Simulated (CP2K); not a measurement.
# CH6OSSn (SMILES C[O][SnH2][SH]): PM6

What is the vertical ionisation energy of CH6OSSn at PM6? 

The results are computed with CP2K 2026.2.

### 1 The system as given

The species is CH6OSSn (10 atoms), meant as a singlet with charge 0. As SMILES, `C[O][SnH2][SH]`. Geometry: a GFN2-xTB relaxation, a rough one for these elements and not checked as a minimum. This is one conformer, not always the lowest.

Bond lengths: C1–O2 1.398 Å, O2–Sn3 1.984 Å, Sn3–S4 2.394 Å, C1–H5 1.091 Å, C1–H6 1.094 Å, C1–H7 1.091 Å, Sn3–H8 1.684 Å, Sn3–H9 1.711 Å, S4–H10 1.326 Å. Some angles: C1–O2–Sn3 128.4°, O2–Sn3–S4 105.8°, O2–C1–H5 111.8°, O2–C1–H6 112.6°, O2–C1–H7 106.5°, O2–Sn3–H8 96.5°, O2–Sn3–H9 113.0°, S4–Sn3–H8 116.8°, S4–Sn3–H9 111.1°, Sn3–S4–H10 92.7°.

### 2 A single-point energy at PM6

Input file calc.inp:

```
&GLOBAL
    PROJECT_NAME calc
    RUN_TYPE ENERGY
    PRINT_LEVEL MEDIUM
&END GLOBAL

&FORCE_EVAL
    METHOD Quickstep
    &DFT
        &QS
            METHOD PM6
            EPS_DEFAULT 1.0E-10
            &SE
                &COULOMB
                    CUTOFF [angstrom] 50
                    RC_RANGE [angstrom] 0
                &END COULOMB
                &EXCHANGE
                    CUTOFF [angstrom] 50
                    RC_RANGE [angstrom] 0
                &END EXCHANGE
            &END SE
        &END QS
        &POISSON
            PERIODIC NONE
            POISSON_SOLVER ANALYTIC
        &END POISSON
        &SCF
            SCF_GUESS ATOMIC
            EPS_SCF 1.0E-07
            MAX_SCF 50
            &OT
                MINIMIZER DIIS
                PRECONDITIONER FULL_ALL
            &END OT
            &OUTER_SCF
                EPS_SCF 1.0E-07
                MAX_SCF 10
            &END OUTER_SCF
        &END SCF
        &PRINT
            &MOMENTS
                PERIODIC F
                REFERENCE COM
                MAX_MOMENT 1
            &END MOMENTS
            &MO_CUBES
                NLUMO 3
                NHOMO -1
                WRITE_CUBE F
            &END MO_CUBES
            &HIRSHFELD OFF
            &END HIRSHFELD
        &END PRINT
    &END DFT
    &SUBSYS
        &CELL
            ABC 13.8 14.5 14.1
            PERIODIC NONE
        &END CELL
        &COORD
            C     -0.883290     1.384950    -0.015800
            O     -0.934310     0.009430     0.229050
            Sn     0.564590    -1.230140     0.620640
            S      1.915310    -1.262550    -1.355860
            H     -0.607290     1.945500     0.879170
            H     -0.186710     1.642560    -0.818610
            H     -1.887230     1.683220    -0.320460
            H     -0.383800    -2.590080     0.912760
            H      1.481080    -0.758710     1.985830
            H      0.921660    -0.824180    -2.116710
        &END COORD
        &TOPOLOGY
            &CENTER_COORDINATES
            &END CENTER_COORDINATES
        &END TOPOLOGY
    &END SUBSYS
&END FORCE_EVAL
```

On the command line:

```
$ OMP_NUM_THREADS=1 cp2k.psmp -i calc.inp > calc.out 2>&1
```

The log of the run:

```text
CP2K| version string:                                       CP2K version 2026.2
[...]
 GLOBAL| Method name                                                        CP2K
[...]
 GLOBAL| Run type                                                         ENERGY
[...]
                             - Atoms:                                         10
[...]
                             - Spherical basis functions:                     27
[...]
 Number of electrons:                                                         26
[...]
     1 OT DIIS     0.15E+00    0.0     0.31466554       -22.6860317871 -2.27E+01
[...]
    13 OT DIIS     0.15E+00    0.0     0.00000006       -27.3285765874 -1.24E-12
  *** SCF run converged in    13 steps ***
  Core-core repulsion energy [eV]:                           1456.05686001886579
  Core Hamiltonian energy [eV]:                             -1192.10423494024212
  Two-electron integral energy [eV]:                        -2015.20202570585434
  Electronic energy [eV]:                                   -2199.70524779316929
  Total energy [eV]:                                         -743.64838777430339
  Atomic reference energy [eV]:                               742.45259531792669
  Heat of formation [kcal/mol]:                               -27.57563132211263
[...]
 SE_DIPOLE| Moment [Debye]         -0.20448097      -0.30664224      -1.91466362
 SE_DIPOLE| Derivative [a.u.]       0.00000000       0.00000000       0.00000000
 *** WARNING in qs_scf_post_se.F:140 :: Printing of MO cube files not ***
 *** implemented for Semi-Empirical method.                           ***
 ENERGY| Total FORCE_EVAL ( QS ) energy [hartree]            -27.328576587446477
[...]
```

Run time: 1.2 s. Hardware: 1 thread of Intel Xeon 6975P-C (Granite Rapids), shared host; peak memory 0.18 GiB.

### 3 The doublet cation, same level

Input file run.inp:

```
&GLOBAL
 PROJECT_NAME run
 RUN_TYPE ENERGY
 PRINT_LEVEL MEDIUM
&END GLOBAL

&FORCE_EVAL
 METHOD QS
 &DFT
  CHARGE 1
  MULTIPLICITY 2
  SPIN_POLARIZED T
  &QS
   METHOD PM6
   EPS_DEFAULT 1.0E-10
   &SE
    &COULOMB
     CUTOFF [angstrom] 50
     RC_RANGE [angstrom] 0
    &END COULOMB
    &EXCHANGE
     CUTOFF [angstrom] 50
     RC_RANGE [angstrom] 0
    &END EXCHANGE
   &END SE
  &END QS
  ! no periodic images
  &POISSON
   PERIODIC NONE
   POISSON_SOLVER ANALYTIC
  &END POISSON
  ! self-consistent field
  &SCF
   SCF_GUESS ATOMIC
   EPS_SCF 1.0E-07
   MAX_SCF 80
   ADDED_MOS 4
   &DIAGONALIZATION
    ALGORITHM STANDARD
   &END DIAGONALIZATION
   &MIXING
    METHOD DIRECT_P_MIXING
    ALPHA 0.4
   &END MIXING
  &END SCF
  &PRINT
   &MOMENTS
    PERIODIC F
    REFERENCE COM
    MAX_MOMENT 1
   &END MOMENTS
   &MO ON
    ENERGIES T
    OCCUPATION_NUMBERS T
    NDIGITS 6
    &EACH
     QS_SCF 0
    &END EACH
    ADD_LAST NUMERIC
   &END MO
   &HIRSHFELD OFF
   &END HIRSHFELD
  &END PRINT
 &END DFT
 &SUBSYS
  ! box in angstrom
  &CELL
   ABC [angstrom] 13.8 14.5 14.1
   PERIODIC NONE
  &END CELL
  &COORD
   C     -0.883290     1.384950    -0.015800
   O     -0.934310     0.009430     0.229050
   Sn     0.564590    -1.230140     0.620640
   S      1.915310    -1.262550    -1.355860
   H     -0.607290     1.945500     0.879170
   H     -0.186710     1.642560    -0.818610
   H     -1.887230     1.683220    -0.320460
   H     -0.383800    -2.590080     0.912760
   H      1.481080    -0.758710     1.985830
   H      0.921660    -0.824180    -2.116710
  &END COORD
  &TOPOLOGY
   &CENTER_COORDINATES
   &END CENTER_COORDINATES
  &END TOPOLOGY
 &END SUBSYS
&END FORCE_EVAL
```

On the command line:

```
$ OMP_NUM_THREADS=1 cp2k.psmp run.inp > run.out
```

The log of the run:

```text
CP2K| version string:                                       CP2K version 2026.2
[...]
 GLOBAL| Method name                                                        CP2K
[...]
 GLOBAL| Run type                                                         ENERGY
[...]
                             - Atoms:                                         10
[...]
                             - Spherical basis functions:                     27
[...]
 Number of electrons:                                                         13
[...]
     1 P_Mix/Diag. 0.40E+00    0.0     0.38509212       -21.4140032304 -2.14E+01
[...]
    40 DIIS/Diag.  0.15E-06    0.0     0.00000007       -26.9981051746 -1.35E-13
  *** SCF run converged in    40 steps ***
  Core-core repulsion energy [eV]:                           1456.05686001886579
  Core Hamiltonian energy [eV]:                             -1156.39931582850522
  Two-electron integral energy [eV]:                        -2068.62669499222511
  Electronic energy [eV]:                                   -2190.71266332461801
  Total energy [eV]:                                         -734.65580330575210
  Atomic reference energy [eV]:                               742.45259531792669
  Heat of formation [kcal/mol]:                               179.79830937750600
[...]
 SE_DIPOLE| Moment [Debye]         -4.84211631       0.80225197       3.36958215
 SE_DIPOLE| Derivative [a.u.]       0.00000000       0.00000000       0.00000000
 ENERGY| Total FORCE_EVAL ( QS ) energy [hartree]            -26.998105174601200
[...]
```

Run time: 0.96 s. Hardware: 1 thread of Intel Xeon 6975P-C (Granite Rapids), shared host; peak memory 0.18 GiB.

### 4 Outcome

At PM6:

| quantity | value |
| --- | --- |
| singlet CH6OSSn: total energy | -27.32858 Eh |
| singlet CH6OSSn: dipole moment | 1.95 D |
| singlet CH6OSSn: heat of formation | -27.6 kcal/mol |
| doublet cation: total energy | -26.99811 Eh |
| doublet cation: HOMO energy (highest over α and β) | -14.18 eV |
| doublet cation: LUMO energy (lowest over α and β) | -8.58 eV |
| doublet cation: heat of formation | 179.8 kcal/mol |
| vertical ionisation energy (to the doublet cation) | 8.993 eV |

In words: Removing an electron at fixed nuclei costs 8.99 eV (868 kJ/mol).
